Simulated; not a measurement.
# Bi: one candidate structure, part 2 of 3

Aim: relax Bi from this start, samarium (9R) type (R-3m, No. 166), and see where it ends.

DFT PBEsol, scalar-relativistic, plane waves, PAW. The steps go on from the part before.

## 3. Rough relaxation on the coarse mesh

input.yaml

```yaml
crystal:
  lattice:
    - [1.9262338681, 1.1121116422, 9.3093674181]
    - [-1.9262338681, 1.1121116422, 9.3093674181]
    - [0.0, -2.2242232846, 9.3093674181]
  atoms:
    - { symbol: Bi, position: [0.0, 0.0, 0.0] }
    - { symbol: Bi, position: [0.22222, 0.22222, 0.22222] }
    - { symbol: Bi, position: [0.77778, 0.77778, 0.77778] }
basis:
  ecutwfc: 420
kpoints:
  mp_grid: { grid: [6, 6, 6] }
hamiltonian:
  xc: pbesol
scf:
  occupations: { method: gaussian, width: 0.1 }
  lower_state_search: "off"
output:
  forces: true
  stress: true
  eigenvalues: true
relax:
  adjacent_minimum: "off"
  f_tol: 0.04
  max_steps: 70
  cell: { stress_tol: 0.4 }
```

The log of the run:

```text
Warning: RAYON_NUM_THREADS=1 ignored (pool sized by the plan → 1); use --threads N
basis.fft_grid_basis auto: the FFT boxes are laid along the combinations [[1, 0, -1], [0, 1, -1], [0, 0, 1]] of the cell's own vectors, 3.852, 3.852 and 9.571 Å long. The dense box has 27×27×64 points. Along the cell's own vectors, as sized, it would have 64×64×64, 5.62 times as many. Of the 12 symmetry operations that the crystal satisfies within crystal.symmetry.tolerance (time reversal apart; of a slab, those that keep its plane) the dense box along the cell's own vectors carries 12, and the one as laid loses 8 of those. basis.fft_grid_basis: typed keeps the cell's own vectors: state it where this run's energies or levels are differenced outside the engine with another run's, or held beside a run that keeps those vectors.
Engine: dft, x86_64-unknown-linux-gnu
Pseudopotentials: kind: paw
Pseudopotential: Bi, paw, valence charge 15, recommended cutoff 420 eV (normal), Bi.paw
Functional definition: PBEsol
  exchange = pbesol_x
  correlation = pbesol_c
Crystal: 3 atoms, lattice volume = 119.654 Å³
Basis set: ecut = 420 eV, 2365 PW (Γ), FFT grids on a1−a3, a2−a3, a3, exchange–correlation on 54×54×128 points (8 copies of the dense FFT grid, shifted against one another)
Bands: 27, of which v1, the nominal top of the filled ones, is band 23 counted from 1 (22 counted from 0)
Symmetry: 12 space group operations
Space group: R-3m (ITA 166), of the structure as read, at distance tolerance 4.9e-5 Å
k-points: 32 of 216
Non-local potential: Bi, projectors of the file, l = 0: 2, l = 1: 2, l = 2: 2, l = 3: 2
PAW form: soft (Blöchl's): semilocal exchange-correlation on the pseudo side does not see the compensation charge
PAW frozen core: Bi, regenerated for the run's functional, and the local potential with it (the file was generated under x = pbe(κ = 0.804, μ = 0.2195149727645171), c = pbe(β = 0.06672455060314922))
PAW one-centre angular grid: Bi, 590 points (default); XC on 64 Gauss nodes
Initial density: superposition of atomic densities (neutral atoms: chi_scale 0, normalization atom), corrected by the library's trained network
Initial wavefunctions: pseudopotential atomic-orbital guess
Functional: x = pbesol(κ = 0.804, μ = 0.12345679012345678), c = pbesol(β = 0.046)
SCF iter   1: F=—  HF=-36724.665049 eV  |F-HF|=—  |Δ(HF+E_count)|=         —  Δρ=1.30e-3  dr2=1.88e-3  ethr=1.77e-3  ⟨swp⟩=6.4  Hψ=3825  notcnv=0
preconditioner: auto → Kerker (q_TF=auto, 2.318 Å⁻¹)  [metal: Δε(μ)=0.016 eV  Ē_g=6.839 eV  σ=0.100 eV  W_gap=0.09  n_scr=30 (ndim 8)  ℏωp=13.1 eV  f_vac=0.000  D(μ)=3.21/eV (n_scr^D=30)]
SCF iter   2: F=—  HF=-36724.664106 eV  |F-HF|=—  |Δ(HF+E_count)|=   9.44e-4  Δρ=8.89e-4  dr2=8.90e-4  ethr=4.17e-6  ⟨swp⟩=2.2  Hψ=1817  notcnv=0  defer=2
SCF iter   3: F=—  HF=-36724.664566 eV  |F-HF|=—  |Δ(HF+E_count)|=   4.60e-4  Δρ=2.95e-4  dr2=1.17e-4  ethr=1.98e-6  ⟨swp⟩=3.0  Hψ=1598  notcnv=0  defer=2
SCF iter   4: F=—  HF=-36724.664546 eV  |F-HF|=—  |Δ(HF+E_count)|=   1.97e-5  Δρ=1.26e-4  dr2=4.57e-5  ethr=2.59e-7  ⟨swp⟩=3.0  Hψ=1632  notcnv=0  defer=2
SCF iter   5: F=—  HF=-36724.664547 eV  |F-HF|=—  |Δ(HF+E_count)|=   7.23e-7  Δρ=4.50e-5  dr2=5.58e-6  ethr=1.02e-7  ⟨swp⟩=2.9  Hψ=1589  notcnv=0  defer=2
SCF iter   6: F=—  HF=-36724.664546 eV  |F-HF|=—  |Δ(HF+E_count)|=   1.02e-6  Δρ=1.98e-5  dr2=5.18e-7  ethr=1.24e-8  ⟨swp⟩=2.0  Hψ=934  notcnv=0  defer=2
SCF iter   7: F=-36724.664546 eV  HF=-36724.664546 eV  |F-HF|=7.05e-9  |Δ(HF+E_count)|=   1.42e-7  Δρ=2.04e-6  dr2=1.10e-8  ethr=2.22e-10  ⟨swp⟩=5.7  Hψ=4005  notcnv=0
SCF 1 converged in 7 iterations: F = -36724.664546 eV  dr2 = 1.10e-8
relax step   1: F+E_penalty+E_count = -36724.66454567 eV  Δ(F+E_penalty+E_count) = +0.000e0 eV  max|allowed force component| = 7.248e-2 eV/Å  Δτ_max = 0.0000 Å  P = -8.991 GPa  Ω = 119.654 Å³  (7 SCF iters, dr2 threshold 1.00e-7 eV, accepted)
Crystal: 3 atoms, lattice volume = 103.552 Å³
Basis set: ecut = 420 eV, 2027 PW (Γ), FFT grids on a1−a3, a2−a3, a3, exchange–correlation on 54×54×128 points (8 copies of the dense FFT grid, shifted against one another)
Initial density: handed on by an earlier stage of this run
Initial wavefunctions: those handed on with the density
iter 1 solved again at ethr=3.77e-6 eV; its pass at ethr=3.10e-3 eV (dr2=1.70e-3 eV) is discarded
SCF iter   1: F=—  HF=-36725.464875 eV  |F-HF|=—  |Δ(HF+E_count)|=         —  Δρ=1.01e-3  dr2=1.33e-3  ethr=3.77e-6  ⟨swp⟩=2.8  Hψ=5587  notcnv=0
preconditioner: auto → Kerker (q_TF=auto, 2.374 Å⁻¹)  [metal: Δε(μ)=0.052 eV  Ē_g=18.962 eV  σ=0.100 eV  W_gap=0.28  n_scr=30 (ndim 8)  ℏωp=24.5 eV  f_vac=0.000  D(μ)=3.15/eV (n_scr^D=30)]
SCF iter   2: F=—  HF=-36725.464715 eV  |F-HF|=—  |Δ(HF+E_count)|=   1.60e-4  Δρ=6.37e-4  dr2=4.83e-4  ethr=2.95e-6  ⟨swp⟩=1.0  Hψ=864  notcnv=0
SCF iter   3: F=—  HF=-36725.464641 eV  |F-HF|=—  |Δ(HF+E_count)|=   7.43e-5  Δρ=1.25e-4  dr2=2.46e-5  ethr=1.07e-6  ⟨swp⟩=1.0  Hψ=865  notcnv=0
SCF iter   4: F=—  HF=-36725.464652 eV  |F-HF|=—  |Δ(HF+E_count)|=   1.13e-5  Δρ=4.29e-5  dr2=3.36e-6  ethr=5.48e-8  ⟨swp⟩=2.0  Hψ=1377  notcnv=0
SCF iter   5: F=—  HF=-36725.464652 eV  |F-HF|=—  |Δ(HF+E_count)|=   1.03e-7  Δρ=1.16e-5  dr2=3.02e-7  ethr=7.48e-9  ⟨swp⟩=2.2  Hψ=1576  notcnv=0
SCF iter   6: F=-36725.464652 eV  HF=-36725.464652 eV  |F-HF|=1.41e-8  |Δ(HF+E_count)|=   3.22e-8  Δρ=3.47e-6  dr2=2.50e-8  ethr=6.67e-10  ⟨swp⟩=4.9  Hψ=3078  notcnv=0
SCF 2 converged in 6 iterations: F = -36725.464652 eV  dr2 = 2.50e-8
relax step   2: F+E_penalty+E_count = -36725.46465191 eV  Δ(F+E_penalty+E_count) = -8.001e-1 eV  max|allowed force component| = 9.210e-2 eV/Å  Δτ_max = 0.0109 Å  P = -6.254 GPa  Ω = 103.552 Å³  energy of the carried Pulay correction = +2.266e-3 eV  (6 SCF iters, dr2 threshold 3.00e-7 eV, accepted)
Crystal: 3 atoms, lattice volume = 90.658 Å³
Basis set: ecut = 420 eV, 1733 PW (Γ), FFT grids on a1−a3, a2−a3, a3, exchange–correlation on 54×54×128 points (8 copies of the dense FFT grid, shifted against one another)
iter 1 solved again at ethr=6.20e-6 eV; its pass at ethr=3.10e-3 eV (dr2=2.79e-3 eV) is discarded
SCF iter   1: F=—  HF=-36725.798703 eV  |F-HF|=—  |Δ(HF+E_count)|=         —  Δρ=1.37e-3  dr2=2.68e-3  ethr=6.20e-6  ⟨swp⟩=2.4  Hψ=5750  notcnv=0
preconditioner: auto → Kerker (q_TF=auto, 2.428 Å⁻¹)  [metal: Δε(μ)=0.038 eV  Ē_g=19.387 eV  σ=0.100 eV  W_gap=0.21  n_scr=30 (ndim 8)  ℏωp=26.2 eV  f_vac=0.000  D(μ)=2.02/eV (n_scr^D=4)]
SCF iter   2: F=—  HF=-36725.798412 eV  |F-HF|=—  |Δ(HF+E_count)|=   2.91e-4  Δρ=8.76e-4  dr2=1.10e-3  ethr=5.96e-6  ⟨swp⟩=1.0  Hψ=864  notcnv=0
SCF iter   3: F=—  HF=-36725.798266 eV  |F-HF|=—  |Δ(HF+E_count)|=   1.47e-4  Δρ=1.59e-4  dr2=3.11e-5  ethr=2.44e-6  ⟨swp⟩=1.1  Hψ=868  notcnv=0
SCF iter   4: F=—  HF=-36725.798271 eV  |F-HF|=—  |Δ(HF+E_count)|=   5.45e-6  Δρ=4.34e-5  dr2=2.39e-6  ethr=6.92e-8  ⟨swp⟩=2.1  Hψ=1318  notcnv=0
SCF iter   5: F=-36725.798271 eV  HF=-36725.798271 eV  |F-HF|=9.97e-8  |Δ(HF+E_count)|=   3.35e-7  Δρ=1.37e-5  dr2=2.53e-7  ethr=6.67e-10  ⟨swp⟩=7.0  Hψ=4257  notcnv=0
SCF 3 converged in 5 iterations: F = -36725.798271 eV  dr2 = 2.53e-7
relax step   3: F+E_penalty+E_count = -36725.79827065 eV  Δ(F+E_penalty+E_count) = -3.336e-1 eV  max|allowed force component| = 4.975e-3 eV/Å  Δτ_max = 0.0284 Å  P = -0.648 GPa  Ω = 90.658 Å³  energy of the carried Pulay correction = +4.332e-3 eV  (5 SCF iters, dr2 threshold 3.00e-7 eV, accepted)
Crystal: 3 atoms, lattice volume = 89.071 Å³
Basis set: ecut = 420 eV, 1727 PW (Γ), FFT grids on a1−a3, a2−a3, a3, exchange–correlation on 54×54×128 points (8 copies of the dense FFT grid, shifted against one another)
iter 1 solved again at ethr=7.43e-7 eV; its pass at ethr=3.10e-3 eV (dr2=3.34e-4 eV) is discarded
SCF iter   1: F=—  HF=-36725.803314 eV  |F-HF|=—  |Δ(HF+E_count)|=         —  Δρ=5.51e-4  dr2=4.31e-4  ethr=7.43e-7  ⟨swp⟩=2.9  Hψ=5422  notcnv=0
preconditioner: auto → Kerker (q_TF=auto, 2.435 Å⁻¹)  [metal: Δε(μ)=0.011 eV  Ē_g=19.460 eV  σ=0.100 eV  W_gap=0.06  n_scr=30 (ndim 8)  ℏωp=26.4 eV  f_vac=0.000  D(μ)=1.67/eV (n_scr^D=4)]
SCF iter   2: F=—  HF=-36725.803230 eV  |F-HF|=—  |Δ(HF+E_count)|=   8.32e-5  Δρ=3.48e-4  dr2=1.80e-4  ethr=7.43e-7  ⟨swp⟩=1.0  Hψ=864  notcnv=0
SCF iter   3: F=—  HF=-36725.803144 eV  |F-HF|=—  |Δ(HF+E_count)|=   8.60e-5  Δρ=5.72e-5  dr2=4.48e-6  ethr=4.00e-7  ⟨swp⟩=2.0  Hψ=1057  notcnv=0
SCF iter   4: F=-36725.803143 eV  HF=-36725.803143 eV  |F-HF|=1.39e-7  |Δ(HF+E_count)|=   1.15e-6  Δρ=1.64e-5  dr2=2.36e-7  ethr=6.67e-10  ⟨swp⟩=4.9  Hψ=4446  notcnv=0
SCF 4 converged in 4 iterations: F = -36725.803143 eV  dr2 = 2.36e-7
relax step   4: F+E_penalty+E_count = -36725.80314311 eV  Δ(F+E_penalty+E_count) = -4.872e-3 eV  max|allowed force component| = 2.892e-3 eV/Å  Δτ_max = 0.0020 Å  P = +0.496 GPa  Ω = 89.071 Å³  energy of the carried Pulay correction = +4.604e-3 eV  (4 SCF iters, dr2 threshold 3.00e-7 eV, accepted)
Crystal: 3 atoms, lattice volume = 89.769 Å³
iter 1 solved again at ethr=1.92e-7 eV; its pass at ethr=3.10e-3 eV (dr2=8.64e-5 eV) is discarded
SCF iter   1: F=—  HF=-36725.804948 eV  |F-HF|=—  |Δ(HF+E_count)|=         —  Δρ=2.21e-4  dr2=6.31e-5  ethr=1.92e-7  ⟨swp⟩=3.2  Hψ=5284  notcnv=0
preconditioner: auto → Kerker (q_TF=auto, 2.432 Å⁻¹)  [metal: Δε(μ)=0.062 eV  Ē_g=19.424 eV  σ=0.100 eV  W_gap=0.31  n_scr=30 (ndim 8)  ℏωp=26.3 eV  f_vac=0.000  D(μ)=1.76/eV (n_scr^D=4)]
SCF iter   2: F=—  HF=-36725.804933 eV  |F-HF|=—  |Δ(HF+E_count)|=   1.47e-5  Δρ=1.39e-4  dr2=2.62e-5  ethr=1.40e-7  ⟨swp⟩=1.1  Hψ=866  notcnv=0
SCF iter   3: F=—  HF=-36725.804923 eV  |F-HF|=—  |Δ(HF+E_count)|=   9.88e-6  Δρ=2.07e-5  dr2=6.07e-7  ethr=5.81e-8  ⟨swp⟩=2.0  Hψ=1072  notcnv=0
SCF iter   4: F=-36725.804923 eV  HF=-36725.804923 eV  |F-HF|=2.52e-8  |Δ(HF+E_count)|=   1.26e-7  Δρ=7.33e-6  dr2=4.41e-8  ethr=6.67e-10  ⟨swp⟩=6.1  Hψ=3870  notcnv=0
SCF 5 converged in 4 iterations: F = -36725.804923 eV  dr2 = 4.41e-8
relax step   5: F+E_penalty+E_count = -36725.80492300 eV  Δ(F+E_penalty+E_count) = -1.780e-3 eV  max|allowed force component| = 2.779e-3 eV/Å  Δτ_max = 0.0002 Å  P = -0.031 GPa  Ω = 89.769 Å³  energy of the carried Pulay correction = +4.484e-3 eV  (4 SCF iters, dr2 threshold 3.00e-7 eV, accepted)
Basis set: ecut = 420 eV, 1733 PW (Γ), FFT grids on a1−a3, a2−a3, a3, exchange–correlation on 48×48×120 points (8 copies of the dense FFT grid, shifted against one another)
Initial wavefunctions: pseudopotential atomic-orbital guess (no wavefunctions were taken with the density)
iter 1 solved again at ethr=1.20e-7 eV; its pass at ethr=3.10e-3 eV (dr2=5.38e-5 eV) is discarded
SCF iter   1: F=—  HF=-36725.801569 eV  |F-HF|=—  |Δ(HF+E_count)|=         —  Δρ=2.50e-4  dr2=1.15e-5  ethr=1.20e-7  ⟨swp⟩=3.3  Hψ=6543  notcnv=0
preconditioner: auto → Kerker (q_TF=auto, 2.432 Å⁻¹)  [metal: Δε(μ)=0.020 eV  Ē_g=19.428 eV  σ=0.100 eV  W_gap=0.11  n_scr=30 (ndim 8)  ℏωp=26.3 eV  f_vac=0.000  D(μ)=1.77/eV (n_scr^D=4)]
SCF iter   2: F=—  HF=-36725.801559 eV  |F-HF|=—  |Δ(HF+E_count)|=   9.89e-6  Δρ=1.29e-4  dr2=2.77e-6  ethr=2.55e-8  ⟨swp⟩=2.1  Hψ=1542  notcnv=0
SCF iter   3: F=—  HF=-36725.801559 eV  |F-HF|=—  |Δ(HF+E_count)|=   7.79e-7  Δρ=1.41e-5  dr2=4.50e-8  ethr=6.16e-9  ⟨swp⟩=3.0  Hψ=1664  notcnv=0
SCF iter   4: F=-36725.801559 eV  HF=-36725.801559 eV  |F-HF|=5.17e-10  |Δ(HF+E_count)|=   1.26e-8  Δρ=8.65e-7  dr2=7.65e-10  ethr=4.27e-12  ⟨swp⟩=4.3  Hψ=3795  notcnv=0
SCF 6 converged in 4 iterations: F = -36725.801559 eV  dr2 = 7.65e-10
relax step   6: F+E_penalty+E_count = -36725.80155857 eV  Δ(F+E_penalty+E_count) = +3.364e-3 eV  max|allowed force component| = 2.595e-3 eV/Å  Δτ_max = 0.0000 Å  P = -0.049 GPa  Ω = 89.769 Å³  stress off target by 7.81e-2 GPa  SCF on the basis re-selected at this cell (its energy is not comparable with the rows above)  (4 SCF iters)
basis re-selected at this cell: Δ(F+E_penalty+E_count) = +3.364e-3 eV, ΔP = -0.018 GPa vs the last step (what re-selecting the basis moved, of the pressure what is left beyond the Pulay correction that the steps carried, after the strain that the cell walked since its last selection, with what the two solves' SCF thresholds leave and, on support functions, any second-order correction that the steps lacked; it is no measure of the basis error at this ecutwfc). The dense FFT grid was sized anew with the basis: this SCF ran on 24×24×60 points, the steps before it on 27×27×64, so part of this shift can come from that change (see relax.cell in the input reference). This SCF's stress stands 7.81e-2 GPa from its target on what of the cell is left free (relax.cell.stress_tol is 4.00e-1 GPa) and its largest allowed force component is 2.60e-3 eV/Å (relax.f_tol is 4.00e-2 eV/Å): within both
SCF converged after 4 iterations
Free energy (F): -36725.801559 eV
Harris-Foulkes:  -36725.801559 eV  (|F-HF|=5.17e-10)
Internal energy: -36725.792726 eV  (E = F + TS)
E sigma→0 (E₀):  -36725.797142 eV
Entropy (-TS):   -0.008832 eV (-2.944 meV/atom)
Fermi energy:    12.363286 eV
--- Per-component energies (eV) ---
  E_band       = -225.020660
  E_kinetic    = 908.161975
  E_local      = -4118.338490  (includes V_loc(G=0)·N_el)
  E_nonlocal   = 1686.081363
  E_hartree    = 1297.215013
  E_xc         = -452.003406
  E_vxc        = -433.909757  (∫ρ·V_xc dr)
  E_paw        = -31528.199149  (= ΣΔE_a)
  E_vpaw       = -861.445939  (= ΣTr[D̂ρ^β])
  E_aug_tail   = -0.001389  (compensation charges beyond the density's cutoff)
  E_ewald      = -4518.977900
  E_core_change = 0.269257  (= ΣΔE_core)
  E_smearing   = -0.008832  (= −TS)
  E_closure    = -0.000000  (closes the sum)
  Σ components = -36725.801559   (vs F -36725.801559, Δ=0.00e0)
--- Forces (eV/Å), atoms counted from 1 ---
  atom   1  Bi    -0.00000000     0.00000000    -0.00000000
  atom   2  Bi     0.00000000     0.00000000    -0.00259501
  atom   3  Bi     0.00000000    -0.00000000     0.00259501
  max |Σ_I F_I| component: 2.31e-18 eV/Å
--- Stress (GPa, compression-positive) ---
       -0.078095       0.000000       0.000000
        0.000000      -0.078095      -0.000000
        0.000000      -0.000000       0.010482
  P = ⅓ Tr σ = -0.0486 GPa (-0.486 kbar)
--- Band table (eV; the first three rows and the last of 32) ---
  k-point 0: bands = ["-10.7860", "-10.7814", "-10.7765", "-10.7765", "-10.7748", "-10.7748", "-10.7092", "-10.7092", "-10.6867", "-10.6648", "-10.6648", "-10.6401", "-10.6401", "-10.5658", "-10.5658", "-1.5941", "0.1285", "0.2286", "8.7940", "8.9344", "16.4293", "16.4293", "16.6015", "16.6015", "17.0896", "17.7077", "17.7077"]
  k-point 1: bands = ["-10.8036", "-10.7827", "-10.7650", "-10.7437", "-10.7387", "-10.7359", "-10.7197", "-10.7084", "-10.6873", "-10.6703", "-10.6446", "-10.6320", "-10.6271", "-10.5833", "-10.5685", "-1.1298", "0.4269", "0.7601", "8.8689", "9.6154", "12.9430", "13.6304", "14.7277", "15.1986", "15.5742", "16.7800", "17.4189"]
  k-point 2: bands = ["-10.8370", "-10.8056", "-10.7627", "-10.7549", "-10.7347", "-10.7114", "-10.6884", "-10.6597", "-10.6560", "-10.6481", "-10.6363", "-10.6106", "-10.5745", "-10.5687", "-10.5506", "0.1861", "1.4331", "1.9035", "8.4143", "9.0367", "10.1915", "10.8989", "12.0522", "13.8366", "14.1240", "15.1130", "16.3248"]
  k-point 31: bands = ["-10.7850", "-10.7823", "-10.7792", "-10.7792", "-10.7734", "-10.7734", "-10.6913", "-10.6913", "-10.6868", "-10.6856", "-10.6856", "-10.6380", "-10.6380", "-10.5637", "-10.5637", "-1.2187", "-1.0137", "1.2423", "6.7261", "13.1516", "13.3319", "16.1671", "16.1671", "17.2745", "17.2745", "17.2883", "17.2883"]
--- Relaxed structure (5 steps of the walk, 5 accepted, 1 SCFs on fresh bases) ---
  F+E_penalty+E_count = -36725.80155857 eV   max|allowed force component| = 2.595e-3 eV/Å   (the final SCF, on the basis selected at the relaxed cell)
  cell:  # Å, volume = 89.7694 Å³
    - [1.723602999829327, 0.9951226558962748, 8.72294896902432]
    - [-1.723602999829327, 0.9951226558962748, 8.72294896902432]
    - [-7.42752861728186e-33, -1.990245311886249, 8.722948969013629]
  atoms:
    - { symbol: Bi, position: [5.790827553825188e-20, 5.790827553825324e-20, 5.790827554058484e-20] }
    - { symbol: Bi, position: [0.2208951130635298, 0.2208951130635298, 0.2208951130635298] }
    - { symbol: Bi, position: [0.7791048869364702, 0.7791048869364702, 0.7791048869364702] }
```

It took 19 s on 1 thread of an x86-64 CPU, shared host; peak memory 0.54 GiB.

The steps of the relaxation:

| step | energy from step 1 (eV/cell) | largest force component (eV/Å) | pressure (GPa) | volume (Å³) |
| --- | --- | --- | --- | --- |
| 1 | 0.0000 | 0.0725 | -8.99 | 119.65 |
| 2 | -0.8001 | 0.0921 | -6.25 | 103.55 |
| 3 | -1.1337 | 0.0050 | -0.65 | 90.66 |
| 4 | -1.1386 | 0.0029 | 0.50 | 89.07 |
| 5 | -1.1404 | 0.0028 | -0.03 | 89.77 |
| 6 | -1.1370 | 0.0026 | -0.05 | 89.77 |

Step 1 is the start. Step 6 repeats the geometry before it on a plane-wave basis chosen anew for that cell, so its energy need not be comparable with the rows above.

Lengths and angles in the start's conventional setting:

|  | before | after | change |
| --- | --- | --- | --- |
| a (Å) | 3.852 | 3.447 | -10.5 % |
| b (Å) | 3.852 | 3.447 | -10.5 % |
| c (Å) | 27.928 | 26.169 | -6.3 % |
| volume (Å³/atom) | 39.88 | 29.92 | -25.0 % |
| shortest distance (Å) | 3.818 | 3.447 | -9.7 % |
| space group (0.01 Å) | R-3m | R-3m | same |

Forces and stress were held to the start's 12 operations: a distortion of lower symmetry was not tested.

(Continued in part 3 of 3.)
